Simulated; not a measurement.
# H started in the widest void in zincblende GaP, 65 atoms, charge −1

Aim: the barrier for an atom's jump, from a relaxed start and a climbing-image band; single points by other levels frame it (PBEsol and HSE06).

Method: density functional theory, PAW datasets, plane waves.

## 1. The starting cell

65 atoms (32 Ga, 32 P, 1 H); a = 10.877 Å, b = 10.877 Å, c = 10.877 Å, α = 90.00°, β = 90.00°, γ = 90.00°. All atoms were shaken off their sites by about 0.02 Å along each axis. Defect site 1: (0.375, 0.375, 0.375).

Plan of the steps: (2) PBEsol relaxation at the single k point (¼, ¼, ¼), on 1 × NVIDIA GB200 with 8 threads of Arm Neoverse-V2; (3) HSE06 single point at the single k point (¼, ¼, ¼), on 1 × NVIDIA GB200 with 8 threads of Arm Neoverse-V2; (4) PBEsol band at the single k point (¼, ¼, ¼), on 1 × NVIDIA GB200 with 8 threads of Arm Neoverse-V2; (5) HSE06 single point at the single k point (¼, ¼, ¼), on 1 × NVIDIA GB200 with 8 threads of Arm Neoverse-V2.

## 2. Relaxing the atoms with PBEsol

in.yaml

```yaml
crystal:
  lattice:
    - [10.876976, 0.000000, 0.000000]
    - [0.000000, 10.876976, 0.000000]
    - [0.000000, 0.000000, 10.876976]
  atoms:
    - { symbol: Ga, position: [0.999547, 0.000276, 0.996780] }
    - { symbol: Ga, position: [0.000464, 0.000764, 0.500851] }
    - { symbol: Ga, position: [0.997505, 0.497291, 0.999626] }
    - { symbol: Ga, position: [0.001051, 0.501844, 0.501288] }
    - { symbol: Ga, position: [0.496137, 0.001488, 0.000899] }
    - { symbol: Ga, position: [0.501775, 0.998217, 0.501556] }
    - { symbol: Ga, position: [0.500059, 0.500557, 0.998916] }
    - { symbol: Ga, position: [0.499297, 0.502728, 0.500749] }
    - { symbol: Ga, position: [0.253433, 0.252205, 0.999319] }
    - { symbol: Ga, position: [0.248287, 0.252397, 0.501880] }
    - { symbol: Ga, position: [0.250289, 0.751336, 0.002446] }
    - { symbol: Ga, position: [0.252331, 0.746039, 0.500382] }
    - { symbol: Ga, position: [0.752530, 0.249548, 0.999260] }
    - { symbol: Ga, position: [0.749291, 0.252452, 0.496124] }
    - { symbol: Ga, position: [0.750860, 0.752112, 0.000759] }
    - { symbol: Ga, position: [0.747085, 0.748575, 0.501481] }
    - { symbol: Ga, position: [0.248388, 0.001561, 0.250618] }
    - { symbol: Ga, position: [0.250406, 0.001574, 0.749765] }
    - { symbol: Ga, position: [0.252005, 0.497809, 0.248477] }
    - { symbol: Ga, position: [0.250134, 0.498044, 0.749104] }
    - { symbol: Ga, position: [0.754825, 0.997763, 0.251585] }
    - { symbol: Ga, position: [0.747775, 0.001583, 0.747376] }
    - { symbol: Ga, position: [0.751471, 0.500547, 0.247871] }
    - { symbol: Ga, position: [0.748326, 0.502470, 0.751124] }
    - { symbol: Ga, position: [0.997641, 0.251018, 0.248793] }
    - { symbol: Ga, position: [0.001807, 0.245912, 0.749516] }
    - { symbol: Ga, position: [0.001954, 0.749269, 0.248383] }
    - { symbol: Ga, position: [0.999461, 0.749826, 0.749156] }
    - { symbol: Ga, position: [0.499440, 0.248513, 0.252651] }
    - { symbol: Ga, position: [0.499244, 0.248097, 0.751842] }
    - { symbol: Ga, position: [0.498919, 0.752036, 0.248863] }
    - { symbol: Ga, position: [0.502808, 0.750706, 0.749064] }
    - { symbol: P, position: [0.125266, 0.122623, 0.125616] }
    - { symbol: P, position: [0.122012, 0.122872, 0.623389] }
    - { symbol: P, position: [0.121499, 0.628299, 0.123154] }
    - { symbol: P, position: [0.125341, 0.625568, 0.625108] }
    - { symbol: P, position: [0.624099, 0.127383, 0.127176] }
    - { symbol: P, position: [0.623746, 0.126680, 0.627150] }
    - { symbol: P, position: [0.625341, 0.622060, 0.123967] }
    - { symbol: P, position: [0.624105, 0.626394, 0.624361] }
    - { symbol: P, position: [0.375452, 0.372295, 0.123717] }
    - { symbol: P, position: [0.373823, 0.377125, 0.627234] }
    - { symbol: P, position: [0.377132, 0.877363, 0.128550] }
    - { symbol: P, position: [0.372839, 0.874042, 0.623915] }
    - { symbol: P, position: [0.878763, 0.378170, 0.124990] }
    - { symbol: P, position: [0.877229, 0.376481, 0.622312] }
    - { symbol: P, position: [0.876847, 0.874613, 0.121421] }
    - { symbol: P, position: [0.874978, 0.874820, 0.626352] }
    - { symbol: P, position: [0.375306, 0.128597, 0.373612] }
    - { symbol: P, position: [0.374986, 0.124651, 0.874733] }
    - { symbol: P, position: [0.374086, 0.624623, 0.374643] }
    - { symbol: P, position: [0.372799, 0.623176, 0.875694] }
    - { symbol: P, position: [0.873872, 0.123889, 0.378174] }
    - { symbol: P, position: [0.876419, 0.126461, 0.875631] }
    - { symbol: P, position: [0.874731, 0.625424, 0.374426] }
    - { symbol: P, position: [0.875662, 0.624335, 0.877635] }
    - { symbol: P, position: [0.123572, 0.372112, 0.376064] }
    - { symbol: P, position: [0.126484, 0.378280, 0.878721] }
    - { symbol: P, position: [0.122848, 0.876696, 0.374065] }
    - { symbol: P, position: [0.124869, 0.875994, 0.873991] }
    - { symbol: P, position: [0.625909, 0.376248, 0.376417] }
    - { symbol: P, position: [0.624813, 0.378440, 0.873782] }
    - { symbol: P, position: [0.625240, 0.876476, 0.377810] }
    - { symbol: P, position: [0.625725, 0.877467, 0.875356] }
    - { symbol: H, position: [0.377219, 0.372783, 0.372953] }
  symmetry: { detect: false }
kpoints:
  mp_grid: { grid: [1, 1, 1], shift: [0.25, 0.25, 0.25] }
hamiltonian:
  xc: pbesol
total_charge: -1
scf:
  occupations: { method: fermi_dirac, width: 0.01 }
relax:
  f_tol: 0.03
  max_steps: 80
  escape_saddle: false
  adjacent_minimum: "off"
output:
  forces: true
  eigenvalues: true
  populations: true
  charged_corrections: { epsilon: 11.1 }
```

Started as:

```console
dft run in.yaml --threads 8 --pin off --max-ram 118750MiB --runs-dir r --events-out ev --progress --plain --backend cuda --devices 0, --max-vram 170GiB
```

The log of this run was not kept. Its report gave:

```csv
item,value
plane waves,25269
k points,1
bands,354
electrons,578
SCF iterations of the last step,6
free energy (eV),-143496.1546
E at zero smearing (eV),-143496.1546
Fermi energy (eV),7.906
largest force (eV/Å),0.018 on atom 19
monopole term (eV),0.169
```

Run time: 7.1 s. Hardware: 1 × NVIDIA GB200 with 8 threads of Arm Neoverse-V2, shared host; peak host memory 1.9 GiB.

The walk:

```csv
accepted step,energy change (eV),largest force component (eV/Å),SCF cycles
1,0.000,0.950,7
2,-0.637,0.430,5
3,-0.759,0.054,5
4,-0.762,0.056,6
5,-0.765,0.063,5
6,-0.783,0.168,6
7,-0.809,0.140,4
8,-0.836,0.058,8
9,-0.838,0.013,6
```

Largest shifts, less the median shift:

```csv
atom,shift (Å),dx,dy,dz
Ga8,0.499,-0.270,-0.304,-0.290
P40,0.221,-0.118,-0.139,-0.124
H65,0.153,0.054,0.106,0.097
P51,0.121,-0.029,0.111,-0.038
P61,0.120,0.094,-0.047,-0.057
P42,0.098,-0.025,-0.057,0.076
Ga12,0.095,-0.034,0.089,0.000
Ga24,0.083,-0.039,0.007,-0.073
```

Neighbours of the placed atom H65, before and after:

```csv
atom,before (Å),after (Å),own shift (Å)
Ga8,2.386,1.738,0.491
Ga29,2.304,2.370,0.052
Ga10,2.377,2.370,0.053
Ga19,2.353,2.371,0.058
P61,2.706,2.750,0.118
P51,2.740,2.750,0.121
P42,2.766,2.750,0.101
P49,2.656,2.804,0.050
```

Spacing of the frontier levels at the single k point (¼, ¼, ¼): 1.76 eV (7.027 to 8.785 eV).

## 3. HSE06 single point

in.yaml

```yaml
crystal:
  lattice:
    - [10.876976, 0.000000, 0.000000]
    - [0.000000, 10.876976, 0.000000]
    - [0.000000, 0.000000, 10.876976]
  atoms:
    - { symbol: Ga, position: [0.000769, 0.001055, 0.000770] }
    - { symbol: Ga, position: [0.999169, 0.999499, 0.501286] }
    - { symbol: Ga, position: [0.999162, 0.501651, 0.999184] }
    - { symbol: Ga, position: [0.999797, 0.501145, 0.500858] }
    - { symbol: Ga, position: [0.501255, 0.999510, 0.999184] }
    - { symbol: Ga, position: [0.500766, 0.000043, 0.500785] }
    - { symbol: Ga, position: [0.500816, 0.501109, 0.999816] }
    - { symbol: Ga, position: [0.474788, 0.475084, 0.474795] }
    - { symbol: Ga, position: [0.251465, 0.251718, 0.001144] }
    - { symbol: Ga, position: [0.252876, 0.253213, 0.500369] }
    - { symbol: Ga, position: [0.249741, 0.750989, 0.000937] }
    - { symbol: Ga, position: [0.249518, 0.754492, 0.501088] }
    - { symbol: Ga, position: [0.750626, 0.250028, 0.000999] }
    - { symbol: Ga, position: [0.754209, 0.249860, 0.501115] }
    - { symbol: Ga, position: [0.750139, 0.750491, 0.999329] }
    - { symbol: Ga, position: [0.745133, 0.745384, 0.503155] }
    - { symbol: Ga, position: [0.251525, 0.001353, 0.251551] }
    - { symbol: Ga, position: [0.249826, 0.001265, 0.750634] }
    - { symbol: Ga, position: [0.252896, 0.500618, 0.252888] }
    - { symbol: Ga, position: [0.249538, 0.501358, 0.754270] }
    - { symbol: Ga, position: [0.750625, 0.001239, 0.249838] }
    - { symbol: Ga, position: [0.750136, 0.999608, 0.750154] }
    - { symbol: Ga, position: [0.754245, 0.501393, 0.249530] }
    - { symbol: Ga, position: [0.745121, 0.503414, 0.745158] }
    - { symbol: Ga, position: [0.001136, 0.251723, 0.251434] }
    - { symbol: Ga, position: [0.000975, 0.250027, 0.750677] }
    - { symbol: Ga, position: [0.000959, 0.750980, 0.249727] }
    - { symbol: Ga, position: [0.999307, 0.750486, 0.750181] }
    - { symbol: Ga, position: [0.500365, 0.253201, 0.252943] }
    - { symbol: Ga, position: [0.501115, 0.249849, 0.754208] }
    - { symbol: Ga, position: [0.501055, 0.754477, 0.249538] }
    - { symbol: Ga, position: [0.503159, 0.745395, 0.745133] }
    - { symbol: P, position: [0.125984, 0.126204, 0.126001] }
    - { symbol: P, position: [0.124820, 0.125097, 0.624789] }
    - { symbol: P, position: [0.124811, 0.625140, 0.124798] }
    - { symbol: P, position: [0.126021, 0.625971, 0.625726] }
    - { symbol: P, position: [0.624765, 0.125083, 0.124867] }
    - { symbol: P, position: [0.625647, 0.126316, 0.625637] }
    - { symbol: P, position: [0.625670, 0.625979, 0.126029] }
    - { symbol: P, position: [0.613624, 0.613876, 0.613627] }
    - { symbol: P, position: [0.376404, 0.376774, 0.124890] }
    - { symbol: P, position: [0.371867, 0.372178, 0.634897] }
    - { symbol: P, position: [0.375267, 0.876989, 0.124288] }
    - { symbol: P, position: [0.376074, 0.876074, 0.626927] }
    - { symbol: P, position: [0.876712, 0.375521, 0.124294] }
    - { symbol: P, position: [0.875872, 0.376340, 0.626941] }
    - { symbol: P, position: [0.875137, 0.875508, 0.124803] }
    - { symbol: P, position: [0.872912, 0.873224, 0.624200] }
    - { symbol: P, position: [0.376422, 0.125145, 0.376473] }
    - { symbol: P, position: [0.375273, 0.124632, 0.876699] }
    - { symbol: P, position: [0.371764, 0.635104, 0.371831] }
    - { symbol: P, position: [0.376047, 0.627238, 0.875866] }
    - { symbol: P, position: [0.876700, 0.124631, 0.375282] }
    - { symbol: P, position: [0.875139, 0.125076, 0.875187] }
    - { symbol: P, position: [0.875883, 0.627251, 0.376019] }
    - { symbol: P, position: [0.872894, 0.624552, 0.872915] }
    - { symbol: P, position: [0.124853, 0.376795, 0.376435] }
    - { symbol: P, position: [0.124266, 0.375530, 0.876757] }
    - { symbol: P, position: [0.124249, 0.876981, 0.375278] }
    - { symbol: P, position: [0.124793, 0.875512, 0.875128] }
    - { symbol: P, position: [0.634917, 0.372206, 0.371900] }
    - { symbol: P, position: [0.626918, 0.376335, 0.875877] }
    - { symbol: P, position: [0.626892, 0.876071, 0.376098] }
    - { symbol: P, position: [0.624173, 0.873238, 0.872941] }
    - { symbol: H, position: [0.382574, 0.382769, 0.382548] }
  symmetry: { detect: false }
kpoints:
  mp_grid: { grid: [1, 1, 1], shift: [0.25, 0.25, 0.25] }
hamiltonian:
  xc: hse06
total_charge: -1
scf:
  occupations: { method: fermi_dirac, width: 0.01 }
output:
  forces: true
  eigenvalues: true
  populations: true
  charged_corrections: { epsilon: 11.1 }
  eigenstates: { kpoints: [[0.25, 0.25, 0.25]], e_range: [-6.0, 6.0], localisation: true }
```

Started as:

```console
dft run in.yaml --threads 8 --pin off --max-ram 118750MiB --runs-dir r --events-out ev --progress --plain --backend cuda --devices 0, --max-vram 170GiB
```

Only the run's report was kept, not its log:

```csv
item,value
plane waves,25269
k points,1
bands,354
electrons,578
SCF iterations,21
outer exchange loops,2
free energy (eV),-145305.8198
E at zero smearing (eV),-145305.8198
Fermi energy (eV),8.015
largest force (eV/Å),0.136 on atom 40
monopole term (eV),0.169
```

Run time: 22 s. Hardware: 1 × NVIDIA GB200 with 8 threads of Arm Neoverse-V2, shared host; peak host memory 4.1 GiB.

Spacing of the frontier levels at the single k point (¼, ¼, ¼): 2.59 eV (6.721 to 9.315 eV).

Frontier states and how far they spread:

```csv
level (eV),spin,filling,atoms sharing it,main element,its share,largest atom
-0.25,both,2.00,51.6,P,0.74,–
-0.25,both,2.00,51.6,P,0.74,–
0.00,both,2.00,9.7,P,0.49,H65 (0.28)
2.59,both,0.00,62.7,Ga,0.53,–
2.59,both,0.00,62.7,Ga,0.53,–
2.65,both,0.00,52.8,Ga,0.51,–
2.82,both,0.00,50.4,Ga,0.50,–
3.07,both,0.00,63.5,Ga,0.51,–
```

The largest force by HSE06 is 0.14 eV/Å, on P40: the geometry is not this level's minimum.

[end of part 1 of 2]
